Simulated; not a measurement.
# SmAuSe3: one candidate of a structure search, part 3 of 3

Aim: relax a trial structure of SmAuSe3 and see where it ends.

DFT PBE, scalar-relativistic, plane waves, PAW; 4f electrons in the core of a trivalent norm-conserving potential. Earlier steps stand in the parts before.

### Step 6. Full relaxation

The end of the coarse run is made exact in the group found at a tolerance of 0.06 Å and reduced to its primitive cell.

Input file input.yaml:

```yaml
crystal:
  lattice:
    - [5.0594870135, 0.0, 0.0]
    - [0.0, 5.0594870135, 0.0]
    - [0.0, 0.0, 5.0594870135]
  atoms:
    - { symbol: Sm, position: [0.5, 0.5, 0.5] }
    - { symbol: Se, position: [0.5, 0.0, 0.0] }
    - { symbol: Se, position: [0.0, 0.5, 0.0] }
    - { symbol: Se, position: [0.0, 0.0, 0.5] }
    - { symbol: Au, position: [0.0, 0.0, 0.0] }
basis:
  ecutwfc: 690
kpoints:
  mp_grid: { grid: [8, 8, 8] }
hamiltonian:
  xc: pbe
  pseudopotentials:
    kind: paw
    paw: { Sm: "pseudopotentials/pbe/nc/lanthanide_3plus/Sm.nc.paw" }
scf:
  occupations: { method: gaussian, width: 0.1 }
output:
  forces: true
  stress: true
  eigenvalues: true
  write_density: true
  write_potential: true
  elf: true
  volumetric_format: npy
relax:
  adjacent_minimum: "off"
  f_tol: 0.01
  max_steps: 80
  cell: { stress_tol: 0.05 }
```

Run with:

```sh
$ dft run input.yaml --threads 1 --pin off --max-ram 2560MiB --backend cpu --events-out ev --progress --plain --runs-dir out
```

What it wrote:

```text
Warning: RAYON_NUM_THREADS=1 ignored (pool sized by the plan → 1); use --threads N
Sm: read from a norm-conserving record beside PAW files; such a site has no one-centre terms, and under a hybrid no exact exchange with its core (scaled_semilocal), whatever hamiltonian.pseudopotentials.frozen_core_exchange says
Engine: dft, aarch64-unknown-linux-gnu
Pseudopotentials: kind: paw
Pseudopotential: Sm, nc, valence charge 11, recommended cutoff 680.284656 eV (normal), <dir>
Pseudopotential: Se, paw, valence charge 16, recommended cutoff 420 eV (normal), Se.paw
Pseudopotential: Au, paw, valence charge 19, recommended cutoff 420 eV (normal), Au.paw
Functional definition: PBE
  parameter kappa = 0.804
  parameter beta = 0.06672455060314922
  exchange = pbe_x(kappa = kappa, mu = beta*pi^2/3)
  correlation = pbe_c(beta = beta)
Crystal: 5 atoms, lattice volume = 129.515 Å³
Basis set: ecut = 690 eV, 5377 PW (Γ), exchange–correlation on 90×90×90 points (8 copies of the dense FFT grid, shifted against one another)
Bands: 47, of which v1, the nominal top of the filled ones, is band 39 counted from 1 (38 counted from 0)
Symmetry: 48 space group operations
Space group: Pm-3m (ITA 221), of the structure as read, at distance tolerance 5.1e-5 Å
k-points: 35 of 512
Non-local potential: Sm, projectors of the file, l = 0: 2, l = 1: 2, l = 2: 2, l = 3: 1
Non-local potential: Se, projectors of the file, l = 0: 2, l = 1: 2, l = 2: 3, l = 3: 1
Non-local potential: Au, projectors of the file, l = 0: 3, l = 1: 2, l = 2: 2, l = 3: 1
PAW form: soft (Blöchl's): semilocal exchange-correlation on the pseudo side does not see the compensation charge
PAW one-centre angular grid: Se, 590 points (default); XC on 64 Gauss nodes
PAW one-centre angular grid: Au, 590 points (default); XC on 64 Gauss nodes
Initial density: superposition of atomic densities (chi_scale 0.1, normalization cell, long waves kept (reshape's long-wave potential 0.00 eV rms))
Initial wavefunctions: pseudopotential atomic-orbital guess
Functional: x = pbe(κ = 0.804, μ = 0.2195149727645171), c = pbe(β = 0.06672455060314922)
SCF iter   1: F=—  HF=-30655.680260 eV  |F-HF|=—  |Δ(HF+E_count)|=         —  Δρ=1.54e-1  dr2=9.28e1  ethr=3.10e-3  ⟨swp⟩=6.6  Hψ=5621  notcnv=0
preconditioner: auto → Kerker (q_TF=auto, 2.507 Å⁻¹)  [metal: Δε(μ)=0.041 eV  Ē_g=6.156 eV  σ=0.100 eV  W_gap=0.23  n_scr=32 (ndim 8)  ℏωp=18.5 eV  f_vac=0.000  D(μ)=7.40/eV (n_scr^D=80)]
SCF iter   2: F=—  HF=-30651.413355 eV  |F-HF|=—  |Δ(HF+E_count)|=    4.27e0  Δρ=6.41e-2  dr2=1.20e1  ethr=3.10e-3  ⟨swp⟩=3.1  Hψ=3010  notcnv=0  defer=34
SCF iter   3: F=—  HF=-30649.919013 eV  |F-HF|=—  |Δ(HF+E_count)|=    1.49e0  Δρ=3.43e-2  dr2=4.16e0  ethr=3.10e-3  ⟨swp⟩=2.0  Hψ=2422  notcnv=0  defer=37
SCF iter   4: F=—  HF=-30649.051354 eV  |F-HF|=—  |Δ(HF+E_count)|=   8.68e-1  Δρ=1.12e-2  dr2=6.29e-1  ethr=3.10e-3  ⟨swp⟩=2.2  Hψ=2556  notcnv=0  defer=40
SCF iter   5: F=—  HF=-30648.927173 eV  |F-HF|=—  |Δ(HF+E_count)|=   1.24e-1  Δρ=5.57e-3  dr2=1.76e-1  ethr=8.07e-4  ⟨swp⟩=2.6  Hψ=2895  notcnv=0  defer=45
SCF iter   6: F=—  HF=-30648.892264 eV  |F-HF|=—  |Δ(HF+E_count)|=   3.49e-2  Δρ=3.34e-3  dr2=5.85e-2  ethr=2.26e-4  ⟨swp⟩=2.8  Hψ=3010  notcnv=0  defer=45
SCF iter   7: F=—  HF=-30648.883436 eV  |F-HF|=—  |Δ(HF+E_count)|=   8.83e-3  Δρ=1.68e-3  dr2=1.37e-2  ethr=7.51e-5  ⟨swp⟩=1.6  Hψ=1671  notcnv=0  defer=45
SCF iter   8: F=—  HF=-30648.881043 eV  |F-HF|=—  |Δ(HF+E_count)|=   2.39e-3  Δρ=5.43e-4  dr2=1.39e-3  ethr=1.76e-5  ⟨swp⟩=2.0  Hψ=2022  notcnv=0  defer=45
SCF iter   9: F=—  HF=-30648.880849 eV  |F-HF|=—  |Δ(HF+E_count)|=   1.94e-4  Δρ=2.53e-4  dr2=3.08e-4  ethr=1.79e-6  ⟨swp⟩=1.7  Hψ=1812  notcnv=0  defer=45
SCF iter  10: F=—  HF=-30648.880780 eV  |F-HF|=—  |Δ(HF+E_count)|=   6.99e-5  Δρ=4.17e-5  dr2=4.67e-6  ethr=3.94e-7  ⟨swp⟩=2.0  Hψ=2109  notcnv=0  defer=45
SCF iter  11: F=—  HF=-30648.880725 eV  |F-HF|=—  |Δ(HF+E_count)|=   5.46e-5  Δρ=9.34e-6  dr2=1.22e-7  ethr=5.98e-9  ⟨swp⟩=2.8  Hψ=2400  notcnv=0  defer=45
SCF iter  12: F=-30648.880725 eV  HF=-30648.880725 eV  |F-HF|=3.53e-9  |Δ(HF+E_count)|=   1.28e-7  Δρ=2.78e-6  dr2=1.37e-8  ethr=1.28e-10  ⟨swp⟩=16.3  Hψ=12115  notcnv=0
SCF 1 converged in 12 iterations: F = -30648.880725 eV  dr2 = 1.37e-8
relax step   1: F+E_penalty+E_count = -30648.88072506 eV  Δ(F+E_penalty+E_count) = +0.000e0 eV  max|allowed force component| = 3.505e-29 eV/Å  Δτ_max = 0.0000 Å  P = -0.261 GPa  Ω = 129.515 Å³  (12 SCF iters, dr2 threshold 1.00e-7 eV, accepted)
Crystal: 5 atoms, lattice volume = 128.861 Å³
Initial density: handed on by an earlier stage of this run
Initial wavefunctions: those handed on with the density
iter 1 solved again at ethr=1.02e-6 eV; its pass at ethr=3.10e-3 eV (dr2=7.96e-4 eV) is discarded
SCF iter   1: F=—  HF=-30648.881364 eV  |F-HF|=—  |Δ(HF+E_count)|=         —  Δρ=4.81e-4  dr2=1.01e-3  ethr=1.02e-6  ⟨swp⟩=2.1  Hψ=6888  notcnv=0
preconditioner: auto → Kerker (q_TF=auto, 2.509 Å⁻¹)  [metal: Δε(μ)=0.060 eV  Ē_g=7.716 eV  σ=0.100 eV  W_gap=0.33  n_scr=32 (ndim 8)  ℏωp=18.5 eV  f_vac=0.002  D(μ)=1.61/eV (n_scr^D=6)]
SCF iter   2: F=—  HF=-30648.881196 eV  |F-HF|=—  |Δ(HF+E_count)|=   1.69e-4  Δρ=2.32e-4  dr2=3.09e-4  ethr=1.02e-6  ⟨swp⟩=1.8  Hψ=1749  notcnv=0
SCF iter   3: F=—  HF=-30648.881128 eV  |F-HF|=—  |Δ(HF+E_count)|=   6.77e-5  Δρ=8.95e-5  dr2=3.24e-5  ethr=3.97e-7  ⟨swp⟩=2.0  Hψ=2028  notcnv=0
SCF iter   4: F=—  HF=-30648.881069 eV  |F-HF|=—  |Δ(HF+E_count)|=   5.88e-5  Δρ=2.47e-5  dr2=1.65e-6  ethr=4.16e-8  ⟨swp⟩=2.2  Hψ=2294  notcnv=0
SCF iter   5: F=—  HF=-30648.881069 eV  |F-HF|=—  |Δ(HF+E_count)|=   1.68e-7  Δρ=9.91e-6  dr2=1.74e-7  ethr=2.11e-9  ⟨swp⟩=2.2  Hψ=2883  notcnv=0
SCF iter   6: F=-30648.881069 eV  HF=-30648.881069 eV  |F-HF|=2.06e-9  |Δ(HF+E_count)|=   1.32e-7  Δρ=4.79e-6  dr2=4.20e-8  ethr=2.19e-10  ⟨swp⟩=10.7  Hψ=13339  notcnv=0
SCF 2 converged in 6 iterations: F = -30648.881069 eV  dr2 = 4.20e-8
relax step   2: F+E_penalty+E_count = -30648.88106894 eV  Δ(F+E_penalty+E_count) = -3.439e-4 eV  max|allowed force component| = 5.614e-30 eV/Å  Δτ_max = 0.0000 Å  P = +0.098 GPa  Ω = 128.861 Å³  energy of the carried Pulay correction = +7.278e-6 eV  (6 SCF iters, dr2 threshold 1.71e-7 eV, accepted)
Crystal: 5 atoms, lattice volume = 129.039 Å³
iter 1 solved again at ethr=7.52e-8 eV; its pass at ethr=3.10e-3 eV (dr2=5.86e-5 eV) is discarded
SCF iter   1: F=—  HF=-30648.881183 eV  |F-HF|=—  |Δ(HF+E_count)|=         —  Δρ=1.32e-4  dr2=7.46e-5  ethr=7.52e-8  ⟨swp⟩=2.1  Hψ=6877  notcnv=0
preconditioner: auto → Kerker (q_TF=auto, 2.509 Å⁻¹)  [metal: Δε(μ)=0.071 eV  Ē_g=7.726 eV  σ=0.100 eV  W_gap=0.38  n_scr=32 (ndim 8)  ℏωp=18.5 eV  f_vac=0.002  D(μ)=1.58/eV (n_scr^D=6)]
SCF iter   2: F=—  HF=-30648.881188 eV  |F-HF|=—  |Δ(HF+E_count)|=   4.15e-6  Δρ=6.33e-5  dr2=2.25e-5  ethr=7.52e-8  ⟨swp⟩=1.9  Hψ=1782  notcnv=0
SCF iter   3: F=—  HF=-30648.881121 eV  |F-HF|=—  |Δ(HF+E_count)|=   6.62e-5  Δρ=2.45e-5  dr2=2.38e-6  ethr=2.89e-8  ⟨swp⟩=2.0  Hψ=2029  notcnv=0
SCF iter   4: F=—  HF=-30648.881121 eV  |F-HF|=—  |Δ(HF+E_count)|=   6.25e-7  Δρ=6.63e-6  dr2=1.17e-7  ethr=3.06e-9  ⟨swp⟩=2.3  Hψ=2421  notcnv=0
SCF iter   5: F=-30648.881121 eV  HF=-30648.881121 eV  |F-HF|=2.08e-8  |Δ(HF+E_count)|=   1.61e-8  Δρ=2.75e-6  dr2=1.35e-8  ethr=3.07e-11  ⟨swp⟩=10.2  Hψ=11067  notcnv=0
SCF 3 converged in 5 iterations: F = -30648.881121 eV  dr2 = 1.35e-8
relax step   3: F+E_penalty+E_count = -30648.88112083 eV  Δ(F+E_penalty+E_count) = -5.188e-5 eV  max|allowed force component| = 2.136e-29 eV/Å  Δτ_max = 0.0000 Å  P = -0.000 GPa  Ω = 129.039 Å³  energy of the carried Pulay correction = +5.298e-6 eV  (5 SCF iters, dr2 threshold 2.40e-8 eV, accepted)
Initial wavefunctions: pseudopotential atomic-orbital guess (no wavefunctions were taken with the density)
iter 1 solved again at ethr=4.56e-8 eV; its pass at ethr=3.10e-3 eV (dr2=3.56e-5 eV) is discarded
SCF iter   1: F=—  HF=-30648.881163 eV  |F-HF|=—  |Δ(HF+E_count)|=         —  Δρ=2.95e-6  dr2=1.40e-8  ethr=4.56e-8  ⟨swp⟩=5.0  Hψ=10671  notcnv=0
preconditioner: auto → Kerker (q_TF=auto, 2.509 Å⁻¹)  [metal: Δε(μ)=0.069 eV  Ē_g=7.722 eV  σ=0.100 eV  W_gap=0.37  n_scr=32 (ndim 8)  ℏωp=18.5 eV  f_vac=0.002  D(μ)=1.58/eV (n_scr^D=6)]
SCF iter   2: F=—  HF=-30648.881116 eV  |F-HF|=—  |Δ(HF+E_count)|=   4.74e-5  Δρ=1.74e-6  dr2=7.02e-9  ethr=1.80e-11  ⟨swp⟩=3.8  Hψ=4402  notcnv=0
SCF iter   3: F=—  HF=-30648.881116 eV  |F-HF|=—  |Δ(HF+E_count)|=  3.57e-10  Δρ=1.16e-6  dr2=3.93e-9  ethr=9.00e-12  ⟨swp⟩=1.2  Hψ=1660  notcnv=0
SCF iter   4: F=—  HF=-30648.881116 eV  |F-HF|=—  |Δ(HF+E_count)|=  6.55e-11  Δρ=2.98e-7  dr2=1.29e-10  ethr=5.04e-12  ⟨swp⟩=2.0  Hψ=2152  notcnv=0
SCF iter   5: F=-30648.881116 eV  HF=-30648.881116 eV  |F-HF|=0.00e0  |Δ(HF+E_count)|=  7.28e-12  Δρ=1.10e-7  dr2=2.24e-11  ethr=1.00e-12  ⟨swp⟩=7.6  Hψ=8375  notcnv=0
SCF 4 converged in 5 iterations: F = -30648.881116 eV  dr2 = 2.24e-11
relax step   4: F+E_penalty+E_count = -30648.88111573 eV  Δ(F+E_penalty+E_count) = +5.097e-6 eV  max|allowed force component| = 1.009e-28 eV/Å  Δτ_max = 0.0000 Å  P = -0.001 GPa  Ω = 129.039 Å³  stress off target by 6.72e-4 GPa  SCF on the basis re-selected at this cell (its energy is not comparable with the rows above)  (5 SCF iters)
basis re-selected at this cell: Δ(F+E_penalty+E_count) = +5.097e-6 eV, ΔP = -0.000 GPa vs the last step (what re-selecting the basis moved, of the pressure what is left beyond the Pulay correction that the steps carried, after the strain that the cell walked since its last selection, with what the two solves' SCF thresholds leave and, on support functions, any second-order correction that the steps lacked; it is no measure of the basis error at this ecutwfc). This SCF's stress stands 6.72e-4 GPa from its target on what of the cell is left free (relax.cell.stress_tol is 5.00e-2 GPa) and its largest allowed force component is 1.01e-28 eV/Å (relax.f_tol is 1.00e-2 eV/Å): within both
SCF converged after 5 iterations
Free energy (F): -30648.881116 eV
Harris-Foulkes:  -30648.881116 eV  (|F-HF|=0.00e0)
Internal energy: -30648.873193 eV  (E = F + TS)
E sigma→0 (E₀):  -30648.877154 eV
Entropy (-TS):   -0.007923 eV (-1.585 meV/atom)
Fermi energy:    10.180123 eV
--- Per-component energies (eV) ---
  E_band       = -1565.465630
  E_kinetic    = 1212.986502
  E_local      = -11359.255778  (includes V_loc(G=0)·N_el)
  E_nonlocal   = -1680.050195
  E_hartree    = 5360.776163
  E_xc         = -810.995475
  E_vxc        = -754.967759  (∫ρ·V_xc dr)
  E_paw        = -15440.990799  (= ΣΔE_a)
  E_vpaw       = 294.269854  (= ΣTr[D̂ρ^β])
  E_aug_tail   = -0.000131  (compensation charges beyond the density's cutoff)
  E_ewald      = -7931.343479
  E_smearing   = -0.007923  (= −TS)
  E_closure    = -0.000000  (closes the sum)
  Σ components = -30648.881116   (vs F -30648.881116, Δ=0.00e0)
--- Forces (eV/Å), atoms counted from 1 ---
  atom   1  Sm     0.00000000     0.00000000    -0.00000000
  atom   2  Se    -0.00000000    -0.00000000     0.00000000
  atom   3  Se    -0.00000000    -0.00000000     0.00000000
  atom   4  Se     0.00000000     0.00000000     0.00000000
  atom   5  Au     0.00000000    -0.00000000     0.00000000
  max |Σ_I F_I| component: 1.26e-28 eV/Å
--- Stress (GPa, compression-positive) ---
       -0.000672       0.000000      -0.000000
        0.000000      -0.000672      -0.000000
       -0.000000      -0.000000      -0.000672
  P = ⅓ Tr σ = -0.0007 GPa (-0.007 kbar)
--- Band table (eV; the first three rows and the last of 35) ---
  k-point 0: bands = ["-95.9828", "-47.4337", "-47.4337", "-47.4337", "-37.1906", "-37.1898", "-37.1898", "-37.1373", "-37.1373", "-37.1373", "-37.1351", "-37.1351", "-37.1351", "-36.9959", "-36.9959", "-36.9959", "-36.9951", "-36.9951", "-36.9941", "-32.7319", "-11.9137", "-11.9137", "-11.9137", "-3.6766", "-2.1877", "-2.1877", "5.3982", "5.3982", "5.3982", "5.8956", "5.8956", "5.8956", "6.3675", "6.3675", "8.9584", "8.9584", "8.9584", "9.6356", "9.6356", "9.6356", "10.0005", "11.0285", "11.0285", "11.6159", "11.6159", "11.6159", "12.0662"]
  k-point 1: bands = ["-95.9828", "-47.4338", "-47.4337", "-47.4337", "-37.1905", "-37.1898", "-37.1897", "-37.1373", "-37.1372", "-37.1372", "-37.1352", "-37.1352", "-37.1351", "-36.9959", "-36.9959", "-36.9959", "-36.9951", "-36.9951", "-36.9941", "-32.7319", "-11.9160", "-11.9135", "-11.9135", "-3.6197", "-2.1972", "-2.1832", "5.1262", "5.3114", "5.3114", "5.4003", "5.9717", "5.9717", "6.3708", "6.9059", "8.7036", "8.9239", "8.9239", "9.2293", "9.5923", "9.5923", "10.4329", "11.1611", "11.3869", "11.6166", "11.8421", "11.8421", "12.6783"]
  k-point 2: bands = ["-95.9828", "-47.4340", "-47.4337", "-47.4337", "-37.1904", "-37.1898", "-37.1891", "-37.1373", "-37.1370", "-37.1370", "-37.1354", "-37.1354", "-37.1351", "-36.9959", "-36.9959", "-36.9959", "-36.9951", "-36.9950", "-36.9942", "-32.7318", "-11.9215", "-11.9130", "-11.9130", "-3.4679", "-2.2323", "-2.1723", "4.2438", "5.1626", "5.1626", "5.4055", "6.0877", "6.0877", "6.3799", "7.1824", "8.2630", "8.7345", "8.8940", "8.8940", "9.4755", "9.4755", "11.2836", "11.6182", "11.6679", "12.0928", "12.3971", "12.3971", "13.9599"]
  k-point 34: bands = ["-95.9828", "-47.4343", "-47.4343", "-47.4343", "-37.1883", "-37.1883", "-37.1883", "-37.1363", "-37.1363", "-37.1363", "-37.1360", "-37.1360", "-37.1360", "-36.9962", "-36.9957", "-36.9957", "-36.9948", "-36.9948", "-36.9948", "-32.7313", "-11.9233", "-11.9233", "-11.9233", "-2.2457", "-2.2457", "-2.2457", "2.6735", "3.6092", "3.6092", "4.4666", "4.4666", "4.4666", "8.0616", "8.0616", "8.0616", "10.4138", "10.4138", "10.4138", "11.4566", "11.7797", "11.7797", "11.7797", "12.2762", "12.2762", "13.3450", "13.3450", "16.0818"]
--- Relaxed structure (3 steps of the walk, 3 accepted, 1 SCFs on fresh bases) ---
  F+E_penalty+E_count = -30648.88111573 eV   max|allowed force component| = 1.009e-28 eV/Å   (the final SCF, on the basis selected at the relaxed cell)
  cell:  # Å, volume = 129.0388 Å³
    - [5.053280918130515, -3.209883240645393e-35, 1.765435782354966e-34]
    - [-6.419766481290786e-35, 5.053280918130515, 3.209883240645393e-35]
    - [3.0493890786131233e-34, 3.209883240645393e-35, 5.053280918130515]
  atoms:
    - { symbol: Sm, position: [0.49999999999999994, 0.49999999999999994, 0.49999999999999994] }
    - { symbol: Se, position: [0.49999999999999994, -8.704806414653174e-38, -8.921652126202577e-38] }
    - { symbol: Se, position: [3.5686608503276206e-37, 0.49999999999999994, 9.912946806731015e-39] }
    - { symbol: Se, position: [3.568660850329378e-37, 1.2081403921274874e-38, 0.49999999999999994] }
    - { symbol: Au, position: [-2.3791072341437497e-37, -1.1152065160128382e-38, -6.443415424780881e-38] }
```

Run time: 3.3 min. Hardware: 1 thread of Arm Neoverse N1, shared host; peak memory 0.64 GiB.

The steps of the relaxation:

| step | energy from step 1 (eV/cell) | largest force component (eV/Å) | pressure (GPa) | volume (Å³) |
| --- | --- | --- | --- | --- |
| 1 | 0.0000 | 0.0000 | -0.26 | 129.51 |
| 2 | -0.0003 | 0.0000 | 0.10 | 128.86 |
| 3 | -0.0004 | 0.0000 | 0.00 | 129.04 |
| 4 | -0.0004 | 0.0000 | 0.00 | 129.04 |

Step 1 is the start. Step 4 repeats the geometry before it on a plane-wave basis chosen anew for that cell, so its energy need not be comparable with the rows above.

|  | before | after | change |
| --- | --- | --- | --- |
| a (Å) | 5.059 | 5.053 | -0.1 % |
| b (Å) | 5.059 | 5.053 | -0.1 % |
| c (Å) | 5.059 | 5.053 | -0.1 % |
| volume (Å³/atom) | 25.90 | 25.81 | -0.4 % |
| shortest distance (Å) | 2.530 | 2.527 | -0.1 % |
| space group (0.01 Å) | Pm-3m | Pm-3m | same |

Forces and stress were held to the start's 48 operations: a distortion of lower symmetry was not tested.

Density in a lattice plane of the grid's cell (edges 5.05 and 5.05 Å, at 0.000 of the third edge), which holds Se and Au.

Ten even steps from ' ' (0.03 e/Å³) to '@' (45.34 e/Å³):
```
::::..              ..--++--..              ..::
....                  ......                  ..
                                                
                                                
                                                
                                                
                                                
....                                          ..
++--..                                      ..--
@@**::                                      ::**
++--..                                      ..--
....                                          ..
                                                
                                                
                                                
                                                
                                                
....                  ......                  ..
::::..              ..--++--..              ..::
--::....            ::**@@**::            ....::
```
Columns run along the first of these edges and rows up along the second, over one cell in 24 and 20 even steps from the bottom left corner. Atoms in the plane (fractional): Se at (0.50, 1.00), Se at (0.00, 0.50), Au at (1.00, 1.00).

ELF in the same plane.

Ten even steps from '0' (0.05) to '9' (0.82):
```
876543468863236886434567
666532357887778875323566
444322246899999864222344
333221125799999752112233
443321012578987521012334
766542100245654200124566
888875310012221001357888
568998631000000013689986
236999863100000136899963
025999973100000137999952
236999863100000136899963
568998631000000013689986
888875310012221001357888
766542100245654200124566
443321012578987521012334
333221125799999752112233
444322246899999864222344
666532357887778875323566
876543468863236886434567
987543468741014786434578
```
Columns run along the first of these edges and rows up along the second, over one cell in 24 and 20 even steps from the bottom left corner. Atoms in the plane (fractional): Se at (0.50, 1.00), Se at (0.00, 0.50), Au at (1.00, 1.00).

Both are smooth fields of the valence electrons: close to the nuclei they are not physical.

Outside the cores ELF peaks at 0.84 beside Se, off the lines to its neighbours, 1.0 Å from Se.

### Step 7. Changed: ecutwfc 350 eV

Input file input.yaml:

```yaml
crystal:
  lattice:
    - [5.0532809181, 0.0, 0.0]
    - [0.0, 5.0532809181, 0.0]
    - [0.0, 0.0, 5.0532809181]
  atoms:
    - { symbol: Sm, position: [0.5, 0.5, 0.5] }
    - { symbol: Se, position: [0.5, 0.0, 0.0] }
    - { symbol: Se, position: [0.0, 0.5, 0.0] }
    - { symbol: Se, position: [0.0, 0.0, 0.5] }
    - { symbol: Au, position: [0.0, 0.0, 0.0] }
basis:
  ecutwfc: "350 eV"
kpoints:
  mp_grid: { grid: [8, 8, 8] }
hamiltonian:
  xc: pbe
  pseudopotentials:
    kind: paw
    paw: { Sm: "pseudopotentials/pbe/nc/lanthanide_3plus/Sm.nc.paw" }
scf:
  occupations: { method: gaussian, width: 0.1 }
output:
  forces: true
  eigenvalues: true
  stress: true
```

Run with:

```sh
$ dft run input.yaml --threads 1 --pin off --max-ram 2560MiB --backend cpu --events-out ev --progress --plain --runs-dir out
```

What it wrote, cut to the lines that bear on the results:

```text
Warning: basis.ecutwfc = 350 eV is below the records' recommended 680.284656 eV, and the density's cutoff is lower with it unless basis.ecutrho_ratio is high enough to keep the records' density cutoff: compare with a run at a higher cutoff
Warning: RAYON_NUM_THREADS=1 ignored (pool sized by the plan → 1); use --threads N
Sm: read from a norm-conserving record beside PAW files; such a site has no one-centre terms, and under a hybrid no exact exchange with its core (scaled_semilocal), whatever hamiltonian.pseudopotentials.frozen_core_exchange says
[...]
[... 1 set-up line as earlier in the session ...]
[...]
Fermi energy:    10.179139 eV
[...]
--- Forces (eV/Å), atoms counted from 1 ---
  atom   1  Sm     0.00000000    -0.00000000    -0.00000000
  atom   2  Se     0.00000000    -0.00000000     0.00000000
  atom   3  Se     0.00000000     0.00000000     0.00000000
  atom   4  Se     0.00000000    -0.00000000    -0.00000000
  atom   5  Au     0.00000000    -0.00000000     0.00000000
[...]
--- Stress (GPa, compression-positive) ---
        0.033800      -0.000000       0.000000
       -0.000000       0.033800       0.000000
        0.000000       0.000000       0.033800
  P = ⅓ Tr σ = 0.0338 GPa (0.338 kbar)
--- Band table (eV; the first three rows and the last of 35) ---
[...]
```

Wall time 20 s (1 thread of Arm Neoverse N1, shared host); peak memory 0.39 GiB.

```csv
run,ending,energy change,pressure (GPa),gap (eV),force (eV/Å),cycles,time
step 6,converged,0,0.0,0.00,0.00,-,3.3 min
variant,converged,+247.7 meV/atom,0.0,0.00,0.00,12,20 s
```

Changing the cutoff moves the energy by +247.7 meV/atom. The lower cutoff gives the higher energy: the smaller basis describes the state less well. The log warns that the cutoff is under what these potentials recommend, so the shift is basis error. The variant is not converged in its settings.

### Step 8. Outcome

What follows sums up all 3 parts. Changes of volume or cell count from the first structure of part 1.

| quantity | value |
| --- | --- |
| symmetry at the end (tolerance 0.05 Å) | space group Pm-3m (No. 221) |
| conventional cell | a = 5.053 Å, b = 5.053 Å, c = 5.053 Å, α = 90.00°, β = 90.00°, γ = 90.00° |
| volume | 25.81 Å³/atom |
| energy over the elements | -0.42 eV/atom |
| gap on the mesh | none (metal) |

The space group Pm-3m (No. 221) is kept, and the volume per atom grows by 20.3 % from the first guess. It lies below the elements, which doesn't yet make it stable: competing phases were not computed in this session. No finished test with a distortion of lower symmetry is shown, so the end may be a saddle point. The runs treat Au, Sm without spin-orbit coupling. The lanthanide's 4f electrons sit in the core of its potential, so it is trivalent by construction and shows no f bands or moments. Other magnetic orders were not searched.
